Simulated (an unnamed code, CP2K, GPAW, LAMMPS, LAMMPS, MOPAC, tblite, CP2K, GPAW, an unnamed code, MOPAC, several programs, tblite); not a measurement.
# Cd2SeS from cheap methods to r2SCAN

Aim: run Cd2SeS through methods of unlike cost and see what each gets.

Program: LAMMPS, MOPAC, tblite, CP2K, GPAW, the unnamed code (versions at each run). Level of theory: no spin polarisation, static lattice; gaps from single points on the cell relaxed beforehand with r²SCAN. These are calculated values, not measurements.

1 further run of the same task is left out (set aside as unsound or not needed).

## Step 1: The system as given

The structure is trigonal, space group P3m1 (No. 156). The conventional cell has a = 4.251 Å, b = 4.251 Å, c = 6.929 Å, α = 90.00°, β = 90.00°, γ = 120.00°. Around S (site symmetry 3m) lie 4 Cd at 2.55 to 2.57 Å. Se (site symmetry 3m) has 4 Cd at 2.63 to 2.66 Å as nearest neighbours. Cd (site symmetry 3m) is surrounded by 1 S at 2.55 Å and 3 Se at 2.63 Å. Cd (site symmetry 3m) has 3 S at 2.57 Å and 1 Se at 2.66 Å as nearest neighbours.

Structure file:

```cif
data_structure
_symmetry_space_group_name_H-M 'P 1'
_symmetry_Int_Tables_number 1
_cell_length_a 4.2505
_cell_length_b 4.2505
_cell_length_c 6.9294
_cell_angle_alpha 90.000
_cell_angle_beta 90.000
_cell_angle_gamma 120.000
_cell_volume 108.42
loop_
_atom_site_label
_atom_site_type_symbol
_atom_site_fract_x
_atom_site_fract_y
_atom_site_fract_z
_atom_site_occupancy
S1 S 0.66667 0.33333 0.00283 1
Se1 Se 0.33333 0.66667 0.49805 1
Cd1 Cd 0.66667 0.33333 0.63519 1
Cd2 Cd 0.33333 0.66667 0.11393 1
```

The structure type (ordered alloy on wurtzite lattice) is imposed and need not be the compound's stable one.

## Step 2: PM6 (semi-empirical, MOPAC 23.2.5)

The gap of PM6 and PM7 is a difference of Hartree-Fock-like orbital energies, with no screening; it often comes out too large, and it hangs on the parameters.

run.mop

```
PM6 1SCF GRADIENTS AUX(PRECISION=6) THREADS=1
crystal as a cluster of 3x3x2 conventional cells

S 2.125272 1 1.227026 1 0.019624 1
Se 0.000000 1 2.454053 1 3.451190 1
Cd 2.125272 1 1.227026 1 4.401516 1
Cd 0.000000 1 2.454053 1 0.789452 1
S 2.125272 1 1.227026 1 6.949050 1
Se 0.000000 1 2.454053 1 10.380616 1
Cd 2.125272 1 1.227026 1 11.330941 1
Cd 0.000000 1 2.454053 1 7.718877 1
S 0.000000 1 4.908106 1 0.019624 1
Se -2.125272 1 6.135132 1 3.451190 1
Cd 0.000000 1 4.908106 1 4.401516 1
Cd -2.125272 1 6.135132 1 0.789452 1
S 0.000000 1 4.908106 1 6.949050 1
Se -2.125272 1 6.135132 1 10.380616 1
Cd 0.000000 1 4.908106 1 11.330941 1
Cd -2.125272 1 6.135132 1 7.718877 1
S -2.125272 1 8.589185 1 0.019624 1
Se -4.250544 1 9.816211 1 3.451190 1
Cd -2.125272 1 8.589185 1 4.401516 1
Cd -4.250544 1 9.816211 1 0.789452 1
S -2.125272 1 8.589185 1 6.949050 1
Se -4.250544 1 9.816211 1 10.380616 1
Cd -2.125272 1 8.589185 1 11.330941 1
Cd -4.250544 1 9.816211 1 7.718877 1
S 6.375816 1 1.227026 1 0.019624 1
Se 4.250544 1 2.454053 1 3.451190 1
Cd 6.375816 1 1.227026 1 4.401516 1
Cd 4.250544 1 2.454053 1 0.789452 1
S 6.375816 1 1.227026 1 6.949050 1
Se 4.250544 1 2.454053 1 10.380616 1
Cd 6.375816 1 1.227026 1 11.330941 1
Cd 4.250544 1 2.454053 1 7.718877 1
S 4.250544 1 4.908106 1 0.019624 1
Se 2.125272 1 6.135132 1 3.451190 1
Cd 4.250544 1 4.908106 1 4.401516 1
Cd 2.125272 1 6.135132 1 0.789452 1
S 4.250544 1 4.908106 1 6.949050 1
Se 2.125272 1 6.135132 1 10.380616 1
Cd 4.250544 1 4.908106 1 11.330941 1
Cd 2.125272 1 6.135132 1 7.718877 1
S 2.125272 1 8.589185 1 0.019624 1
Se 0.000000 1 9.816211 1 3.451190 1
Cd 2.125272 1 8.589185 1 4.401516 1
Cd 0.000000 1 9.816211 1 0.789452 1
S 2.125272 1 8.589185 1 6.949050 1
Se 0.000000 1 9.816211 1 10.380616 1
Cd 2.125272 1 8.589185 1 11.330941 1
Cd 0.000000 1 9.816211 1 7.718877 1
S 10.626361 1 1.227026 1 0.019624 1
Se 8.501088 1 2.454053 1 3.451190 1
Cd 10.626361 1 1.227026 1 4.401516 1
Cd 8.501088 1 2.454053 1 0.789452 1
S 10.626361 1 1.227026 1 6.949050 1
Se 8.501088 1 2.454053 1 10.380616 1
Cd 10.626361 1 1.227026 1 11.330941 1
Cd 8.501088 1 2.454053 1 7.718877 1
S 8.501088 1 4.908106 1 0.019624 1
Se 6.375816 1 6.135132 1 3.451190 1
Cd 8.501088 1 4.908106 1 4.401516 1
Cd 6.375816 1 6.135132 1 0.789452 1
S 8.501088 1 4.908106 1 6.949050 1
Se 6.375816 1 6.135132 1 10.380616 1
Cd 8.501088 1 4.908106 1 11.330941 1
Cd 6.375816 1 6.135132 1 7.718877 1
S 6.375816 1 8.589185 1 0.019624 1
Se 4.250544 1 9.816211 1 3.451190 1
Cd 6.375816 1 8.589185 1 4.401516 1
Cd 4.250544 1 9.816211 1 0.789452 1
S 6.375816 1 8.589185 1 6.949050 1
Se 4.250544 1 9.816211 1 10.380616 1
Cd 6.375816 1 8.589185 1 11.330941 1
Cd 4.250544 1 9.816211 1 7.718877 1
Tv 12.751633 1 -0.000000 1 0.000000 1
Tv -6.375816 1 11.043238 1 0.000000 1
Tv 0.000000 1 0.000000 1 13.858851 1
```

Command:

```bash
mopac run.mop
```

Standard output (excerpt; [...] marks lines left out):

```text
[...]
           Empirical Formula: S18 Se18 Cd36  =    72 atoms
[...]
     SCF FIELD WAS ACHIEVED
[...]
                                                       MOPAC v23.2.5 Linux
          FINAL HEAT OF FORMATION =      -3020.19807 KCAL/MOL =  -12636.50873 KJ/MOL
          H.o.F. per unit cell    =       -167.78878 KCAL, for 18 unit cells, unit cell = S1 Se1 Cd2
          GRADIENT NORM           =        262.74619          =       30.96494 PER ATOM
          IONIZATION POTENTIAL    =          7.547462 EV
          HOMO LUMO ENERGIES (EV) =         -7.547 -5.343
          NO. OF FILLED LEVELS    =        144
          MOLECULAR WEIGHT        =       6045.1200         POINT GROUP:  Cs
          VOLUME OF UNIT CELL     =       1951.594 CUBIC ANGSTROMS
          DENSITY                 =          5.144 GRAMS/CC
                              A   =         12.752 ANGSTROMS
                              B   =         12.752 ANGSTROMS
                              C   =         13.859 ANGSTROMS
[...]
                             CARTESIAN COORDINATES
   1    S        2.125272000     1.227026000     0.019624000
   2   Se        0.000000000     2.454053000     3.451190000
   3   Cd        2.125272000     1.227026000     4.401516000
   4   Cd        0.000000000     2.454053000     0.789452000
   5    S        2.125272000     1.227026000     6.949050000
   6   Se        0.000000000     2.454053000    10.380616000
   7   Cd        2.125272000     1.227026000    11.330941000
   8   Cd        0.000000000     2.454053000     7.718877000
   9    S        0.000000000     4.908106000     0.019624000
  10   Se       -2.125272000     6.135132000     3.451190000
  11   Cd        0.000000000     4.908106000     4.401516000
  12   Cd       -2.125272000     6.135132000     0.789452000
  13    S        0.000000000     4.908106000     6.949050000
[...]
              NET ATOMIC CHARGES AND DIPOLE CONTRIBUTIONS
  ATOM NO.   TYPE          CHARGE      No. of ELECS.   s-Pop       p-Pop       d-Pop
    1          S          -0.951548        6.9515     1.89129     5.04140     0.01886
    2         Se          -0.695176        6.6952     1.98725     4.70793
    3         Cd           0.732125        1.2679     0.84875     0.41913
    4         Cd           0.914540        1.0855     0.73990     0.34556
    5          S          -0.951485        6.9515     1.89128     5.04135     0.01885
    6         Se          -0.695308        6.6953     1.98725     4.70806
    7         Cd           0.732151        1.2678     0.84871     0.41914
    8         Cd           0.914545        1.0855     0.73990     0.34555
    9          S          -0.951791        6.9518     1.89127     5.04165     0.01886
   10         Se          -0.695097        6.6951     1.98724     4.70785
   11         Cd           0.732199        1.2678     0.84860     0.41920
   12         Cd           0.914586        1.0854     0.73987     0.34555
[...]
 * JOB ENDED NORMALLY *
[...]
```

Gap 2.20 eV. The 72 atoms of the cluster fold only a few k-points onto the zone centre, so gap and energy may not be converged in the cluster's size.

## Step 3: GFN2-xTB (tight binding, tblite 0.8.0)

run.py

```python
import json
from ase import Atoms
from ase.build import make_supercell
from ase.units import Bohr, GPa, Hartree
from tblite.interface import Calculator

atoms = Atoms(['S', 'Se', 'Cd', 'Cd'],
              cell=[[4.2505442, 0.0, 0.0], [-2.1252721, 3.68107926, 0.0], [0.0, 0.0, 6.92942561]],
              scaled_positions=[[0.666666667, 0.333333333, 0.002832038], [0.333333333, 0.666666667, 0.498048503], [0.666666667, 0.333333333, 0.635191999], [0.333333333, 0.666666667, 0.113927459]],
              pbc=True)
cluster = make_supercell(atoms, [[3, 0, 0], [0, 3, 0], [0, 0, 2]])
calc = Calculator('GFN2-xTB', cluster.numbers, cluster.positions / Bohr, lattice=cluster.cell[:] / Bohr, periodic=cluster.pbc)
calc.set('temperature', 0.02 / Hartree)
calc.set('max-iter', 150)
res = calc.singlepoint()
levels = res.get('orbital-energies') * Hartree
nv = round(res.get('orbital-occupations').sum() / 2)
cells = len(cluster) // len(atoms)
out = {'energy_per_cell': res.get('energy') * Hartree / cells, 'homo': levels[nv - 1], 'lumo': levels[nv],
       'stress': (-res.get('virial') * Hartree / cluster.get_volume() / GPa).tolist(), 'charges': res.get('charges')[:len(atoms)].tolist(), 'electrons': 2 * nv / cells}
json.dump(out, open('results.json', 'w'))
for key, value in out.items():
    print(key, value)
```

Command:

```bash
python run.py
```

Standard output:

```text
------------------------------------------------------------
  cycle        total energy    energy error   density error
------------------------------------------------------------
      1     -129.3872554259  -1.2965095E+02   4.8239295E-01
      2     -140.3072881494  -1.0920033E+01   1.5857439E-01
      3     -140.5568185604  -2.4953041E-01   5.8917601E-02
      4     -140.5773576343  -2.0539074E-02   3.1509032E-02
      5     -140.5814249172  -4.0672829E-03   3.3578929E-02
      6     -140.5866124586  -5.1875414E-03   2.1466197E-02
      7     -140.5779225568   8.6899017E-03   2.4618097E-02
      8     -140.5782688307  -3.4627391E-04   1.7418421E-02
      9     -140.5665986384   1.1670192E-02   1.6901443E-02
     10     -140.5850542393  -1.8455601E-02   5.9184268E-04
     11     -140.5850545993  -3.6008780E-07   2.5096734E-04
     12     -140.5850561487  -1.5493612E-06   6.3697669E-05
     13     -140.5850561004   4.8335949E-08   4.1823427E-05
     14     -140.5850561202  -1.9830566E-08   3.1174834E-05
     15     -140.5850561827  -6.2516023E-08   1.5608768E-06
------------------------------------------------------------

energy_per_cell -212.52856850252203
homo -10.526253822309283
lumo -9.246198724660779
stress [[3.0503586975028125, -2.0730809183978104e-06, 4.3909499087062066e-08], [-2.073080918341075e-06, 3.0503565491304814, -5.423123866801166e-08], [4.3909499096763724e-08, -5.4231238633012776e-08, 2.184718108611577]]
charges [-0.4180955220841125, -0.32405156576232924, 0.35963296452098137, 0.3825170938339243]
electrons 16.0
```

Gap 1.28 eV; pressure 2.8 GPa. The 72 atoms of the cluster fold only a few k-points onto the zone centre, so gap and energy may not be converged in the cluster's size.

Further single points at scaled volumes (the reference cell, shape and fractional coordinates held; logs not shown):

```csv
volume (Å³/atom),"energy (meV/atom, from the lowest)"
23.85,119.0
25.48,52.3
27.11,15.3
28.73,0.0
30.36,0.9
```

A third-order Birch-Murnaghan fit gives V₀ = 29.42 Å³ an atom and B₀ = 25 GPa, with shape and fractional coordinates held.

## Step 4: PBE/DZVP (small basis, CP2K 2026.2)

A small atomic basis brings errors of its own in gap and pressure, and the grid adds noise to the pressure.

run.inp

```
&GLOBAL
 PROJECT run
 RUN_TYPE ENERGY_FORCE
 PRINT_LEVEL LOW
&END GLOBAL
&FORCE_EVAL
 METHOD QS
 STRESS_TENSOR ANALYTICAL
 &DFT
  BASIS_SET_FILE_NAME BASIS_MOLOPT
  POTENTIAL_FILE_NAME GTH_POTENTIALS
  &QS
   EXTRAPOLATION USE_GUESS
  &END QS
  &MGRID
   CUTOFF 350
   REL_CUTOFF 50
  &END MGRID
  &XC
   &XC_FUNCTIONAL PBE
   &END XC_FUNCTIONAL
  &END XC
  &KPOINTS
   SCHEME MONKHORST-PACK 5 5 5
   SYMMETRY F
   FULL_GRID F
  &END KPOINTS
  &SCF
   ADDED_MOS 10
   EPS_SCF 1e-6
   MAX_SCF 80
   &DIAGONALIZATION
   &END DIAGONALIZATION
   &MIXING
    METHOD BROYDEN_MIXING
    ALPHA 0.3
   &END MIXING
   &SMEAR
    METHOD FERMI_DIRAC
    ELECTRONIC_TEMPERATURE [K] 232
   &END SMEAR
   &PRINT
    &ITERATION_INFO
    &END ITERATION_INFO
   &END PRINT
  &END SCF
  &PRINT
   &BAND_STRUCTURE
    FILE_NAME bands.bs
    ADDED_MOS 6
    &KPOINT_SET
     UNITS B_VECTOR
     SPECIAL_POINT 0.00000000 0.00000000 0.00000000
     NPOINTS 0
    &END KPOINT_SET
    &KPOINT_SET
     UNITS B_VECTOR
     SPECIAL_POINT 0.50000000 0.00000000 0.00000000
     NPOINTS 0
    &END KPOINT_SET
    &KPOINT_SET
     UNITS B_VECTOR
     SPECIAL_POINT 0.33333333 0.33333333 0.00000000
     NPOINTS 0
    &END KPOINT_SET
    &KPOINT_SET
     UNITS B_VECTOR
     SPECIAL_POINT 0.00000000 0.00000000 0.50000000
     NPOINTS 0
    &END KPOINT_SET
    &KPOINT_SET
     UNITS B_VECTOR
     SPECIAL_POINT 0.50000000 0.00000000 0.50000000
     NPOINTS 0
    &END KPOINT_SET
    &KPOINT_SET
     UNITS B_VECTOR
     SPECIAL_POINT 0.33333333 0.33333333 0.50000000
     NPOINTS 0
    &END KPOINT_SET
    &KPOINT_SET
     UNITS B_VECTOR
     SPECIAL_POINT 0.25000000 0.00000000 0.00000000
     NPOINTS 0
    &END KPOINT_SET
    &KPOINT_SET
     UNITS B_VECTOR
     SPECIAL_POINT 0.00000000 0.25000000 0.00000000
     NPOINTS 0
    &END KPOINT_SET
    &KPOINT_SET
     UNITS B_VECTOR
     SPECIAL_POINT 0.00000000 0.00000000 0.25000000
     NPOINTS 0
    &END KPOINT_SET
    &KPOINT_SET
     UNITS B_VECTOR
     SPECIAL_POINT 0.25000000 0.25000000 0.00000000
     NPOINTS 0
    &END KPOINT_SET
    &KPOINT_SET
     UNITS B_VECTOR
     SPECIAL_POINT 0.25000000 0.00000000 0.25000000
     NPOINTS 0
    &END KPOINT_SET
    &KPOINT_SET
     UNITS B_VECTOR
     SPECIAL_POINT 0.00000000 0.25000000 0.25000000
     NPOINTS 0
    &END KPOINT_SET
    &KPOINT_SET
     UNITS B_VECTOR
     SPECIAL_POINT 0.25000000 0.25000000 0.25000000
     NPOINTS 0
    &END KPOINT_SET
   &END BAND_STRUCTURE
  &END PRINT
 &END DFT
 &SUBSYS
  &CELL
   A 4.25054420 0.00000000 0.00000000
   B -2.12527210 3.68107926 0.00000000
   C 0.00000000 0.00000000 6.92942561
  &END CELL
  &COORD
   SCALED
   S 0.66666667 0.33333333 0.00283204
   Se 0.33333333 0.66666667 0.49804850
   Cd 0.66666667 0.33333333 0.63519200
   Cd 0.33333333 0.66666667 0.11392746
  &END COORD
  &KIND S
   BASIS_SET DZVP-MOLOPT-SR-GTH
   POTENTIAL GTH-PBE
  &END KIND
  &KIND Se
   BASIS_SET DZVP-MOLOPT-SR-GTH
   POTENTIAL GTH-PBE
  &END KIND
  &KIND Cd
   BASIS_SET DZVP-MOLOPT-SR-GTH
   POTENTIAL GTH-PBE
  &END KIND
 &END SUBSYS
 &PRINT
  &STRESS_TENSOR
  &END STRESS_TENSOR
  &FORCES
  &END FORCES
 &END PRINT
&END FORCE_EVAL
```

Command:

```bash
cp2k.psmp -i run.inp
```

Standard output (excerpt; [...] marks lines left out):

```text
[...]
 CP2K| version string:                                       CP2K version 2026.2
[...]
                             - Atoms:                                          4
[...]
                             - Spherical basis functions:                     76
[...]
 Number of electrons:                                                         36
[...]
     1 NoMix/Diag. 0.30E+00     1.71989185      -111.9746457540 -1.12E+02
[...]
    13 Broy./Diag. 0.30E+00     0.00000081      -111.8655591778  6.03E-06
  *** SCF run converged in    13 steps ***
[...]
  Overlap energy of the core charge distribution:               0.00000000189112
  Self energy of the core charge distribution:               -191.80721808282851
  Core Hamiltonian energy:                                     58.18716970085482
  Hartree energy:                                              39.37656363281768
  Exchange-correlation energy:                                -17.62207443053593
  Electronic entropic energy:                                  -0.00000000000896
  Fermi energy:                                                 0.12547469712061
  Total energy:                                              -111.86555917780977
  Total energy (extrapolated to T->0):                       -111.86555917780530
[...]
 ENERGY| Total FORCE_EVAL ( QS ) energy [hartree]           -111.865554962107026
 FORCES| Atomic forces [hartree/bohr]
 FORCES|   Atom     x               y               z               |f|
 FORCES|      1 -5.34960494E-09  3.34527883E-09  3.42562115E-04   3.42562115E-04
 FORCES|      2  3.84923654E-10  5.18773949E-09 -5.80274020E-04   5.80274020E-04
 FORCES|      3 -1.73774468E-09 -6.40967771E-09  2.90595283E-04   2.90595283E-04
 FORCES|      4  1.38161887E-09  9.54750226E-10  1.64820461E-05   1.64820462E-05
 FORCES| Sum    -5.32080710E-09  3.07809083E-09  6.93654240E-05
 FORCES| Total atomic force                                       6.93654243E-05
[...]
```

Gap 0.73 eV; pressure 2.4 GPa.

Further single points at scaled volumes (the reference cell, shape and fractional coordinates held; logs not shown):

| volume (Å³/atom) | energy (meV/atom, from the lowest) |
| --- | --- |
| 23.85 | 145.8 |
| 25.48 | 52.2 |
| 27.11 | 8.2 |
| 28.73 | 0.0 |
| 30.36 | 18.1 |

A third-order Birch-Murnaghan fit gives V₀ = 28.35 Å³ an atom and B₀ = 48 GPa, with shape and fractional coordinates held.

## Step 5: PBE/single-zeta (small basis, GPAW 26.7.0)

run.py

```python
import json
from ase import Atoms
from gpaw import GPAW, PW, FermiDirac

atoms = Atoms(['S', 'Se', 'Cd', 'Cd'],
              cell=[[4.2505442, 0.0, 0.0], [-2.1252721, 3.68107926, 0.0], [0.0, 0.0, 6.92942561]],
              scaled_positions=[[0.666666667, 0.333333333, 0.002832038], [0.333333333, 0.666666667, 0.498048503], [0.666666667, 0.333333333, 0.635191999], [0.333333333, 0.666666667, 0.113927459]],
              pbc=True)
calc = GPAW(mode='lcao', basis='sz(dzp)', h=0.2, xc='PBE', kpts={'size': (6, 6, 4), 'gamma': True},
            occupations=FermiDirac(0.02), maxiter=100, legacy_gpaw=True, txt='gpaw.txt')
atoms.calc = calc
res = {'energy': atoms.get_potential_energy(force_consistent=True)}
res['electrons'] = calc.get_number_of_electrons()
res['k'] = calc.get_ibz_k_points().tolist()
res['levels'] = [calc.get_eigenvalues(kpt=i).tolist() for i in range(len(res['k']))]
points = [[0.0, 0.0, 0.0], [0.5, 0.0, 0.0], [0.333333, 0.333333, 0.0], [0.0, 0.0, 0.5], [0.5, 0.0, 0.5], [0.333333, 0.333333, 0.5]]
bands = calc.fixed_density(kpts=points, symmetry='off', txt='bands.txt')
res['points'] = [bands.get_eigenvalues(kpt=i).tolist() for i in range(len(points))]
json.dump(res, open('results.json', 'w'))
print('free energy (eV):', round(res['energy'], 5))
```

Command:

```bash
python run.py
```

Standard output (excerpt; [...] marks lines left out):

```text
[...]
    cutoffs:
[...]
  Total Charge: 0.000000
[...]
Number of atoms: 4
[...]
Number of bands in calculation: 26
Number of valence electrons: 36
[...]
iter:   1    -9.777536        c
[...]
iter:   8    -9.544815c       c -4.81c
Converged after 8 iterations.
Dipole moment: (-0.244526, 0.694539, -9.699350) |e|*Ang
Energy contributions relative to reference atoms: (reference = -381307.388701)
Kinetic:        +75.612886
Potential:      -66.721398
External:        +0.000000
XC:             -18.679536
Entropy (-ST):   -0.000000
Local:           +0.243233
SIC:             +0.000000
--------------------------
Free energy:     -9.544815
Extrapolated:    -9.544815
[...]
 Kpt  Band  Eigenvalues  Occupancy
  0    16      3.50698    2.00000
  0    17      3.50746    2.00000
  0    18      4.27889    0.00000
  0    19      6.33107    0.00000
  1    16      3.42361    2.00000
  1    17      3.42422    2.00000
  1    18      5.23338    0.00000
  1    19      6.35644    0.00000
Fermi level: 3.90366
Gap: 0.771 eV
Transition (v -> c):
  (s=0, k=0, n=17, [0.00, 0.00, 0.00]) -> (s=0, k=0, n=18, [0.00, 0.00, 0.00])
No difference between direct/indirect transitions
free energy (eV): -9.54481
```

Run time: 37 s. Hardware: 1 thread of Arm Neoverse V2, shared host; peak memory 0.21 GiB.

Gap 0.77 eV.

[end of part 1 of 2]
